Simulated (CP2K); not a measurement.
**AlGeH4Cl (SMILES [Cl][AlH][GeH3]) at PBE/TZV2P-MOLOPT-PBE-GTH (core potential)**

What is the energy change on altering one bond length of AlGeH4Cl at PBE/TZV2P-MOLOPT-PBE-GTH (core potential)? 

The calculation is run with CP2K 2026.2.

**1. The structure to begin with**

AlGeH4Cl has 7 atoms, charge 0, and is taken as a singlet. SMILES: `[Cl][AlH][GeH3]`. The shape is that of a PBE0-D4/def2-TZVP optimisation.

Bond lengths: Cl1–Al2 2.102 Å, Al2–Ge3 2.467 Å, Al2–H4 1.580 Å, Ge3–H5 1.540 Å, Ge3–H6 1.540 Å, Ge3–H7 1.540 Å. Angles: Cl1–Al2–Ge3 116.8°, Cl1–Al2–H4 116.5°, Ge3–Al2–H4 126.7°, Al2–Ge3–H5 111.0°, Al2–Ge3–H6 111.0°, Al2–Ge3–H7 112.3°, H5–Ge3–H6 107.2°, H5–Ge3–H7 107.6°, H6–Ge3–H7 107.6°.

**2. A single-point energy at PBE/TZV2P-MOLOPT-PBE-GTH (core potential)**

File mol.inp:

```
&GLOBAL
  PROJECT_NAME mol
  RUN_TYPE ENERGY
  PRINT_LEVEL MEDIUM
&END GLOBAL
&FORCE_EVAL
  METHOD QS
  &DFT
    BASIS_SET_FILE_NAME BASIS_MOLOPT_UZH
    POTENTIAL_FILE_NAME POTENTIAL_UZH
    &QS
      METHOD GPW
      EPS_DEFAULT 1.0E-10
    &END QS
    &MGRID
      CUTOFF 400
      REL_CUTOFF 50
      NGRIDS 4
    &END MGRID
    &POISSON
      PERIODIC NONE
      POISSON_SOLVER MULTIPOLE
    &END POISSON
    &SCF
      SCF_GUESS ATOMIC
      EPS_SCF 1.0E-06
      MAX_SCF 80
      ADDED_MOS 10
      &DIAGONALIZATION
        ALGORITHM STANDARD
      &END DIAGONALIZATION
      &MIXING
        METHOD PULAY_MIXING
        ALPHA 0.4
        NBUFFER 4
      &END MIXING
    &END SCF
    &XC
      &XC_FUNCTIONAL PBE
      &END XC_FUNCTIONAL
    &END XC
    &PRINT
      &MOMENTS
        PERIODIC F
        REFERENCE COM
        MAX_MOMENT 1
      &END MOMENTS
      &MO ON
        ENERGIES T
        OCCUPATION_NUMBERS T
        NDIGITS 6
        &EACH
          QS_SCF 0
        &END EACH
        ADD_LAST NUMERIC
      &END MO
      &HIRSHFELD OFF
      &END HIRSHFELD
    &END PRINT
  &END DFT
  &SUBSYS
    &CELL
      ABC 11.5 11.6 9.4
      PERIODIC NONE
    &END CELL
    &COORD
      Cl     3.488500     4.625600     4.864650
      Al     5.562400     4.838100     5.136050
      Ge     6.488900     7.112600     4.898250
      H      6.367300     3.520800     5.471550
      H      6.213500     7.675300     3.491650
      H      5.843800     8.079200     5.908350
      H      8.011500     7.150100     5.124650
    &END COORD
    &KIND Cl
      BASIS_SET TZV2P-MOLOPT-PBE-GTH-q7
      POTENTIAL GTH-PBE-q7
    &END KIND
    &KIND Al
      BASIS_SET TZV2P-MOLOPT-PBE-GTH-q3
      POTENTIAL GTH-PBE-q3
    &END KIND
    &KIND Ge
      BASIS_SET TZV2P-MOLOPT-PBE-GTH-q4
      POTENTIAL GTH-PBE-q4
    &END KIND
    &KIND H
      BASIS_SET TZV2P-MOLOPT-PBE-GTH-q1
      POTENTIAL GTH-PBE-q1
    &END KIND
  &END SUBSYS
&END FORCE_EVAL
```

On the command line:

```bash
$ OMP_NUM_THREADS=1 cp2k.psmp -i mol.inp -o mol.out
```

Standard output:

```text
CP2K| version string:                                       CP2K version 2026.2
[...]
 GLOBAL| Method name                                                        CP2K
[...]
 GLOBAL| Run type                                                         ENERGY
[...]
 DFT| Spin restricted Kohn-Sham (RKS) calculation                            RKS
 DFT| Multiplicity                                                             1
[...]
 DFT| Charge                                                                   0
[...]
 FUNCTIONAL| PBE:
 QS| Method:                                                                 GPW
[...]
 QS| Density cutoff [a.u.]:                                                200.0
[...]
 QS| Relative density cutoff [a.u.]:                                        25.0
[...]
                             - Atoms:                                          7
[...]
                             - Spherical basis functions:                    143
[...]
 Number of electrons:                                                         18
[...]
     1 NoMix/Diag. 0.40E+00    1.8     1.51377602       -22.9499990171 -2.29E+01
[...]
    20 Pulay/Diag. 0.40E+00    2.1     0.00000074       -23.3235616303  1.65E-07
  *** SCF run converged in    20 steps ***
[...]
  Overlap energy of the core charge distribution:               0.00000184734971
  Self energy of the core charge distribution:                -53.32017211777431
  Core Hamiltonian energy:                                     12.70705409875132
  Hartree energy:                                              23.48558290451041
  Exchange-correlation energy:                                 -6.19602836311139
  Total energy:                                               -23.32356163027427
[...]
                     Mulliken Population Analysis
 #  Atom  Element  Kind  Atomic population                           Net charge
       1     Cl       1          7.347563                             -0.347563
       2     Al       2          2.271201                              0.728799
       3     Ge       3          3.962675                              0.037325
       4     H        4          1.116615                             -0.116615
       5     H        4          1.099942                             -0.099942
       6     H        4          1.100550                             -0.100550
       7     H        4          1.101454                             -0.101454
 # Total charge                             18.000000                 -0.000000
[...]
  Dipole moment [Debye]
    X=  0.1155474E+01 Y=  0.1514930E+00 Z=  0.1417459E+00  Total=      1.1739515
 ENERGY| Total FORCE_EVAL ( QS ) energy [hartree]            -23.323561630274266
[...]
```

It took 42 s on 1 thread of Arm Neoverse V1, shared host; peak memory 1.4 GiB.

**3. The distorted shape, same level**

File qs.inp:

```
&GLOBAL
  PROJECT_NAME qs
  RUN_TYPE ENERGY
  PRINT_LEVEL MEDIUM
&END GLOBAL

&FORCE_EVAL
  METHOD Quickstep
  &DFT
    BASIS_SET_FILE_NAME BASIS_MOLOPT_UZH
    POTENTIAL_FILE_NAME POTENTIAL_UZH
    &QS
      METHOD GPW
      EPS_DEFAULT 1.0E-10
    &END QS
    &MGRID
      CUTOFF 400
      REL_CUTOFF 50
      NGRIDS 4
    &END MGRID
    &POISSON
      PERIODIC NONE
      POISSON_SOLVER MULTIPOLE
    &END POISSON
    ! self-consistent field
    &SCF
      SCF_GUESS ATOMIC
      EPS_SCF 1.0E-06
      MAX_SCF 150
      ADDED_MOS 10
      &DIAGONALIZATION
        ALGORITHM STANDARD
      &END DIAGONALIZATION
      &MIXING
        METHOD BROYDEN_MIXING
        ALPHA 0.3
        NBUFFER 8
      &END MIXING
    &END SCF
    &XC
      &XC_FUNCTIONAL PBE
      &END XC_FUNCTIONAL
    &END XC
    ! extra output
    &PRINT
      &MOMENTS
        PERIODIC F
        REFERENCE COM
        MAX_MOMENT 1
      &END MOMENTS
      &MO ON
        ENERGIES T
        OCCUPATION_NUMBERS T
        NDIGITS 6
        &EACH
          QS_SCF 0
        &END EACH
        ADD_LAST NUMERIC
      &END MO
      &HIRSHFELD OFF
      &END HIRSHFELD
    &END PRINT
  &END DFT
  ! atoms, cell and kinds
  &SUBSYS
    ! box in angstrom
    &CELL
      ABC 11.7 11.9 9.4
      PERIODIC NONE
    &END CELL
    &COORD
      SCALED T
      Cl   0.30076974   0.38697450   0.52131096
      Al   0.47802615   0.40483164   0.55018330
      Ge   0.56909350   0.62463895   0.52109043
      H    0.54682103   0.29413416   0.58587479
      H    0.54555504   0.67192466   0.37145213
      H    0.51395675   0.70586584   0.62854787
      H    0.69923026   0.62779021   0.54517553
    &END COORD
    &KIND Cl
      BASIS_SET TZV2P-MOLOPT-PBE-GTH-q7
      POTENTIAL GTH-PBE-q7
    &END KIND
    &KIND Al
      BASIS_SET TZV2P-MOLOPT-PBE-GTH-q3
      POTENTIAL GTH-PBE-q3
    &END KIND
    &KIND Ge
      BASIS_SET TZV2P-MOLOPT-PBE-GTH-q4
      POTENTIAL GTH-PBE-q4
    &END KIND
    &KIND H
      BASIS_SET TZV2P-MOLOPT-PBE-GTH-q1
      POTENTIAL GTH-PBE-q1
    &END KIND
  &END SUBSYS
&END FORCE_EVAL
```

On the command line:

```bash
$ OMP_NUM_THREADS=1 cp2k.psmp qs.inp > qs.out
```

Standard output:

```text
CP2K| version string:                                       CP2K version 2026.2
[...]
 GLOBAL| Method name                                                        CP2K
[...]
 GLOBAL| Run type                                                         ENERGY
[...]
 DFT| Spin restricted Kohn-Sham (RKS) calculation                            RKS
 DFT| Multiplicity                                                             1
[...]
 DFT| Charge                                                                   0
[...]
 FUNCTIONAL| PBE:
 QS| Method:                                                                 GPW
[...]
 QS| Density cutoff [a.u.]:                                                200.0
[...]
 QS| Relative density cutoff [a.u.]:                                        25.0
[...]
                             - Atoms:                                          7
[...]
                             - Spherical basis functions:                    143
[...]
 Number of electrons:                                                         18
[...]
     1 NoMix/Diag. 0.30E+00    1.8     1.46735393       -22.9156733962 -2.29E+01
[...]
    22 Broy./Diag. 0.30E+00    2.2     0.00000075       -23.3108398161  2.09E-06
  *** SCF run converged in    22 steps ***
[...]
  Overlap energy of the core charge distribution:               0.00000184726326
  Self energy of the core charge distribution:                -53.32017211777431
  Core Hamiltonian energy:                                     12.60667232288109
  Hartree energy:                                              23.55719185054381
  Exchange-correlation energy:                                 -6.15453371905741
  Total energy:                                               -23.31083981614356
[...]
                     Mulliken Population Analysis
 #  Atom  Element  Kind  Atomic population                           Net charge
       1     Cl       1          7.335377                             -0.335377
       2     Al       2          2.302894                              0.697106
       3     Ge       3          3.962211                              0.037789
       4     H        4          1.109748                             -0.109748
       5     H        4          1.096758                             -0.096758
       6     H        4          1.097421                             -0.097421
       7     H        4          1.095590                             -0.095590
 # Total charge                             18.000000                 -0.000000
[...]
  Dipole moment [Debye]
    X=  0.1036759E+01 Y= -0.1434668E+00 Z=  0.1745376E+00  Total=      1.0610917
 ENERGY| Total FORCE_EVAL ( QS ) energy [hartree]            -23.310839816143563
[...]
```

Wall time 49 s (1 thread of Arm Neoverse V1, shared host); peak memory 1.8 GiB.

**4. Summary of results**

At PBE/TZV2P-MOLOPT-PBE-GTH (core potential):

| quantity | value |
| --- | --- |
| first shape: total energy | -23.32356 Eh |
| first shape: dipole moment | 1.17 D |
| first shape: HOMO energy | -6.66 eV |
| first shape: LUMO energy | -2.68 eV |
| first shape: HOMO–LUMO gap | 3.97 eV |
| distorted shape: total energy | -23.31084 Eh |
| distorted shape: dipole moment | 1.06 D |
| distorted shape: HOMO energy | -6.31 eV |
| distorted shape: LUMO energy | -2.64 eV |
| distorted shape: HOMO–LUMO gap | 3.67 eV |
| energy change with the Al2–Ge3 bond stretched from 2.467 to 2.838 Å | 0.346 eV |

In words: With the Al2–Ge3 bond stretched from 2.467 to 2.838 Å the energy rises by 0.35 eV (33.4 kJ/mol). The first shape isn't relaxed at this level, so the change isn't measured from a minimum.
